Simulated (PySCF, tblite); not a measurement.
# C₅H₆NOSe radical: geometry, infrared bands and EPR parameters

What infrared bands and EPR parameters should C₅H₆NOSe radical (`N#C[C]1C[Se]CCO1`) show?

Computed with tblite 0.8.0 and PySCF 2.14.0, with density-fitted response routines of our own, on a single molecule in the gas phase. Atoms are numbered from 0 throughout.

**1. The starting structure**

14 atoms, charge 0, multiplicity 2; geometry from: force field or distance geometry start.

Bonds of the start (Å): N0–C1 1.17, C1–C2 1.45, C2–C3 1.54, C3–Se4 1.95, Se4–C5 1.96, C5–C6 1.53, C6–O7 1.41, O7–C2 1.40, C3–H8 1.12, C3–H9 1.10, C5–H10 1.11, C5–H11 1.11, C6–H12 1.11, C6–H13 1.12.

**2. Relaxing the molecule with GFN2-xTB**

Job settings and geometry (Å):

```
{"job": {"kind": "relax", "xc": "GFN2-xTB", "basis": "xTB"}, "charge": 0, "multiplicity": 2}
N      3.656700    -0.658400    -0.225900
C      2.525200    -0.470700     0.003500
C      1.122000    -0.250500     0.319000
C      0.789600     1.254400     0.270400
Se    -1.002300     1.534200     0.998500
C     -1.782200     0.157300    -0.156200
C     -0.961200    -1.129500    -0.072400
O      0.329600    -0.938600    -0.614100
H      1.511400     1.808500     0.914800
H      0.840000     1.631500    -0.757700
H     -2.821200    -0.038200     0.178100
H     -1.804800     0.519200    -1.200900
H     -1.485800    -1.909200    -0.657500
H     -0.917600    -1.510300     0.978200
```

Launch:

```bash
$ OMP_NUM_THREADS=1 python probes_run.py task.json out
```

One launch serves the whole session: the jobs run in the order shown.

Output:

```text
step      E/eV     max force
  0    -647.53943    3.843
  1    -647.79118    4.026
  2    -647.88706    5.201
  3    -648.07873    0.812
  4    -648.11519    0.598
  5    -648.16024    0.785
  6    -648.18650    0.751
  7    -648.21831    0.485
  8    -648.24214    0.577
  9    -648.26646    0.548
 10    -648.28022    0.293
 11    -648.28696    0.195
 12    -648.29056    0.200
 13    -648.29381    0.198
 14    -648.29669    0.159
 15    -648.29937    0.157
 16    -648.30176    0.113
 17    -648.30355    0.091
 18    -648.30477    0.087
 19    -648.30579    0.075
 20    -648.30687    0.093
 21    -648.30788    0.095
 22    -648.30875    0.097
 23    -648.30961    0.089
 24    -648.31065    0.095
 25    -648.31172    0.097
 26    -648.31254    0.063
 27    -648.31313    0.064
 28    -648.31370    0.066
 29    -648.31437    0.090
 30    -648.31502    0.071
 31    -648.31555    0.062
 32    -648.31603    0.055
 33    -648.31657    0.093
 34    -648.31719    0.110
 35    -648.31782    0.083
 36    -648.31836    0.067
 37    -648.31887    0.070
 38    -648.31943    0.079
 39    -648.32005    0.090
 40    -648.32066    0.064
 41    -648.32125    0.058
 42    -648.32183    0.077
 43    -648.32247    0.091
 44    -648.32319    0.078
 45    -648.32395    0.066
 46    -648.32476    0.081
 47    -648.32567    0.085
 48    -648.32665    0.094
 49    -648.32763    0.085
 50    -648.32847    0.072
 51    -648.32900    0.046
 52    -648.32923    0.061
 53    -648.32940    0.040
 54    -648.32957    0.030
 55    -648.32975    0.038
 56    -648.32991    0.035
 57    -648.33008    0.033
 58    -648.33026    0.038
 59    -648.33049    0.058
 60    -648.33074    0.066
 61    -648.33100    0.056
 62    -648.33126    0.050
 63    -648.33153    0.053
 64    -648.33176    0.045
 65    -648.33191    0.031
 66    -648.33200    0.026
 67    -648.33206    0.026
 68    -648.33213    0.019
 69    -648.33220    0.022
 70    -648.33225    0.021
 71    -648.33228    0.015
 72    -648.33230    0.014
 73    -648.33232    0.014
 74    -648.33235    0.016
 75    -648.33239    0.018
 76    -648.33245    0.024
 77    -648.33253    0.024
 78    -648.33261    0.025
 79    -648.33267    0.021
 80    -648.33271    0.012
 81    -648.33273    0.009
```

Along the way: (not every step is listed)

```tsv
step	energy from step 0 (eV)	largest force (eV/Å)
0	0.0000	3.8430
1	-0.2518	4.0265
2	-0.3476	5.2011
3	-0.5393	0.8124
4	-0.5758	0.5985
5	-0.6208	0.7846
6	-0.6471	0.7508
7	-0.6789	0.4853
8	-0.7027	0.5765
14	-0.7573	0.1585
20	-0.7674	0.0935
26	-0.7731	0.0633
32	-0.7766	0.0552
38	-0.7800	0.0789
44	-0.7838	0.0777
50	-0.7890	0.0725
56	-0.7905	0.0354
62	-0.7918	0.0497
68	-0.7927	0.0194
74	-0.7929	0.0157
76	-0.7930	0.0244
77	-0.7931	0.0244
78	-0.7932	0.0247
79	-0.7932	0.0207
80	-0.7933	0.0121
81	-0.7933	0.0088
```

Distances of close pairs at the start and the end, largest changes first:

```tsv
bond	before (Å)	after (Å)	change (Å)
C1–C2	1.455	1.382	-0.073
C2–C3	1.542	1.470	-0.072
C3–Se4	1.954	2.009	+0.055
C2–O7	1.404	1.354	-0.050
C3–H8	1.115	1.089	-0.026
C5–H10	1.109	1.089	-0.020
C6–H13	1.118	1.100	-0.018
Se4–C5	1.959	1.974	+0.015
```

The final coordinates are the input of the step that follows.

**3. Infrared spectrum with GFN2-xTB**

Job settings and geometry (Å):

```
{"job": {"kind": "ir", "xc": "GFN2-xTB", "basis": "xTB"}, "charge": 0, "multiplicity": 2}
N      3.614049    -0.753549     0.318904
C      2.504489    -0.492749     0.116934
C      1.190348    -0.129031    -0.109554
C      0.794903     1.272234     0.094851
Se    -0.871329     1.401032     1.209869
C     -1.743480     0.157877    -0.051571
C     -0.976546    -1.149195    -0.113532
O      0.354155    -1.072559    -0.603709
H      1.583846     1.839190     0.586224
H      0.511609     1.756696    -0.845539
H     -2.753104    -0.025701     0.313435
H     -1.790863     0.645190    -1.027927
H     -1.469929    -1.845689    -0.798136
H     -0.948828    -1.604220     0.887585
```

Output:

```text
mode    cm-1     km/mol
  1      52.8      2.05
  2     106.5      6.92
  3     168.9      6.71
  4     228.1      2.80
  5     241.3      0.69
  6     311.5      5.71
  7     328.4     10.53
  8     444.7      5.64
  9     481.6      4.39
 10     540.4     12.28
 11     567.5      0.16
 12     594.3      0.37
 13     763.4     11.92
 14     795.0      7.24
 15     847.9     11.23
 16     950.3     14.99
 17     969.8      5.41
 18    1046.9     15.84
 19    1071.4     10.87
 20    1123.1     12.09
 21    1132.2     15.93
 22    1181.3      4.81
 23    1221.4     11.86
 24    1258.5     76.18
 25    1305.3     40.61
 26    1339.5     32.45
 27    1396.7      3.23
 28    1414.3      8.99
 29    1450.2      6.22
 30    2250.7    223.18
 31    2882.2     19.66
 32    2895.9      6.76
 33    2954.6     15.70
 34    2963.0     16.99
 35    3000.0      9.98
 36    3009.0      3.54
```

Which atoms move in the most intense modes:

```tsv
cm⁻¹	km/mol	atoms
1047	15.8	H9 50 %, H8 28 %
1132	15.9	H8 36 %, H10 16 %, H11 13 %, H9 11 %
1258	76.2	H13 27 %, C2 24 %, H12 17 %, H11 11 %
1305	40.6	C2 52 %, H13 13 %
1340	32.5	H13 30 %, H12 22 %, C2 20 %, C6 11 %
2251	223.2	C1 61 %, N0 38 %
2882	19.7	H13 92 %
2963	17.0	H12 92 %
```

**4. g tensor and hyperfine couplings: B3LYP/def2-TZVP-core+pcH-1**

The job, as its differences from that of step 3:

```diff
@@ -1,2 +1,2 @@
-{"job": {"kind": "ir", "xc": "GFN2-xTB", "basis": "xTB"}, "charge": 0, "multiplicity": 2}
+{"job": {"kind": "epr", "basis": "pcH-1"}, "charge": 0, "multiplicity": 2}
 N      3.614049    -0.753549     0.318904
```

Level: UKS B3LYP, def2-TZVP-core on Se, pcH-1 on C H N O, non-relativistic, mean-field spin-orbit, GIAO.

Output:

```text
UKS, coarse grid
  cycle   1  E = -2725.54770750  |g| = 1.51e+00
  cycle   2  E = -2725.27941817  |g| = 1.08e+00
  cycle   3  E = -2725.28385405  |g| = 9.69e-01
  cycle   4  E = -2725.64890146  |g| = 2.40e-01
  cycle   5  E = -2725.66508145  |g| = 9.27e-02
  cycle   6  E = -2725.66847370  |g| = 2.78e-02
  cycle   7  E = -2725.66873128  |g| = 6.40e-03
  cycle   8  E = -2725.66876498  |g| = 3.45e-03
  cycle   9  E = -2725.66877820  |g| = 1.84e-03
  cycle  10  E = -2725.66877918  |g| = 7.57e-04
UKS, final grid
  cycle   1  E = -2725.66880502  |g| = 1.02e-03
  cycle   2  E = -2725.66880363  |g| = 2.08e-03
  cycle   3  E = -2725.66880560  |g| = 4.39e-04
  cycle   4  E = -2725.66880569  |g| = 1.17e-04
  cycle   5  E = -2725.66880573  |g| = 1.01e-04
  cycle   6  E = -2725.66880574  |g| = 2.99e-05
E = -2725.66880574 Eh   <S^2> = 0.7613 (exact 0.7500)
g shifts (ppm)      1          2          3
  rmc          -214       -214       -214
  gc             48         10         27
  oz_so       -4138       4222       7041
  total       -4299       4022       6855
hyperfine (MHz)  atom isotope    a_iso     a_fc   dipolar eigenvalues
    0   14N       8.03       8.04    -16.26    -12.72     28.98
    1   13C     -55.48     -55.50    -16.06     -2.11     18.17
    2   13C      63.60      63.45    -62.19    -61.37    123.55
    3   13C     -32.48     -32.36     -3.49      0.19      3.30
    4  77Se      22.36      21.10    -45.05    -39.89     84.94
    5   13C       6.48       6.45     -0.63     -0.46      1.10
    6   13C      11.32      11.25     -3.40     -2.13      5.52
    7   17O     -29.32     -29.23    -46.07     22.01     24.06
    8    1H       2.74       2.82     -3.81     -2.83      6.64
    9    1H      78.68      78.73     -3.56     -2.68      6.24
   10    1H       3.13       3.13     -1.27     -0.65      1.92
   11    1H       0.79       0.77     -1.66     -1.23      2.89
   12    1H      -2.00      -2.01     -3.02     -2.49      5.51
   13    1H      15.74      15.70     -2.86     -2.11      4.97
```

Run time: 3.7 min. Hardware: 1 thread of Arm Neoverse V1, shared host; peak memory 1.3 GiB.

Principal g values 1.99802, 2.00634, 2.00917; g(iso) = 2.00451, against 2.00232 for a free electron.

Hyperfine couplings; where a row names several nuclei, a(iso) is their mean (it holds for fast rotation or exchange) and the dipolar term the largest among them:

```tsv
nuclei	isotope	a(iso) (MHz)	a(iso) (G, at g = 2.0023)	largest dipolar term (MHz)
C2	13C	63.6	22.7	123.6
C1	13C	-55.5	-19.8	18.2
H8, H9	1H	40.7	14.5	6.6
C3	13C	-32.5	-11.6	-3.5
O7	17O	-29.3	-10.5	-46.1
Se4	77Se	22.4	8.0	84.9
C6	13C	11.3	4.0	5.5
N0	14N	8.0	2.9	29.0
H12, H13	1H	6.9	2.5	5.5
C5	13C	6.5	2.3	1.1
H10, H11	1H	2.0	0.7	2.9
```

Mulliken spin populations:

N0 0.34; C1 -0.17; C2 0.68; C3 -0.07; Se4 0.08; C5 0.00; C6 0.01; O7 0.09; H8 0.00; H9 0.04; H10 0.00; H11 0.00; H12 0.00; H13 0.02

In first order the couplings over 0.8 MHz of 1H, 14N give 81 distinct lines over 41.1 G, if the averaged nuclei exchange fast; the same motion can average rows kept apart here too.

Orbitals, density, ELF and potential are computed afterwards from the orbital file.

ELF in a plane through or near 7 of the atoms.

Ten even steps from ' ' (0.00) to '@' (1.00):
```
                                                        
                            ::==--::                    
                          ..**####**::                  
                ..::      ..##%%%%##--                  
              --%%@@**..  ::##%%%%##--                  
              ##@@@@@@**--==**####++..                  
              **@@@@@@##++##++==++==..                  
                ##@@@@::::##====##**==++##**::          
                  ::++++++++::++##--++@@@@@@##          
        ..::--==::..++%%%%--  --++::==@@@@@@%%          
      --****####==%%**::++--..++%%%%****%%%%==          
    ::**%%##**##==++%%++**++==--::++--  ....            
    --%%@@::..%%--++**::++**++--====--..                
    --##@@%%++####**::  ==##--==**##**--                
    ..**%%%%##++++==    ==++....==++++==                
      ::++**++--::..    ..::    ..::--..                
        ..........                                      
                                                        
                                                        
                                                        
```
The map spans 12.2 Å across and 8.6 Å up, centred on the molecule. Atoms in the plane (x, y in Å): N0 (-3.5, -1.2), C1 (-2.4, -0.8), C3 (-1.0, 1.2), C5 (1.7, 0.4), C6 (1.1, -1.0), H8 (-1.8, 1.6), H10 (2.7, 0.4).

On the surface of density 0.002 e/bohr³ the electrostatic potential runs from -1.80 V near N0 to 1.42 V near H10.

The spin density lies nearest to C2 42 %; N0 24 %; O7 10 %; C1 9 % (beta excess).

**5. Summary of results**

| quantity | value |
| --- | --- |
| strongest single infrared mode (GFN2-xTB) | 2251 cm⁻¹, 223 km/mol |
| zero-point energy (GFN2-xTB) | 61.9 kcal/mol |
| g(iso) (B3LYP) | 2.00451 |
| ⟨S²⟩ | 0.761 (exact 0.75) |
| largest a(iso) (averaged by class) | 13C on C2, 63.6 MHz |
| potential on the surface of density 0.002 e/bohr³, 1st and 99th percentile | -1.80 V and 1.42 V |

**Reading.** Over 81 steps the energy fell by 0.793 eV; of the close pairs, C1–C2 changed most, 1.455 to 1.382 Å. No mode is imaginary among the 36: a minimum at this level. The strongest single mode, at 2251 cm⁻¹, moves mainly C1 and N0. GFN2-xTB is a fitted tight-binding method: band positions and strengths are rough. Its intensities can rank the bands wrongly. C2 carries the largest spin population, 0.68 e. The isotropic g lies 2.2 ppt above the free-electron value. The hyperfine terms hold no scalar relativity, which the heavier nuclei need. The conformer search found further structures of the same energy, which may be mirror or relabelled copies of this one.
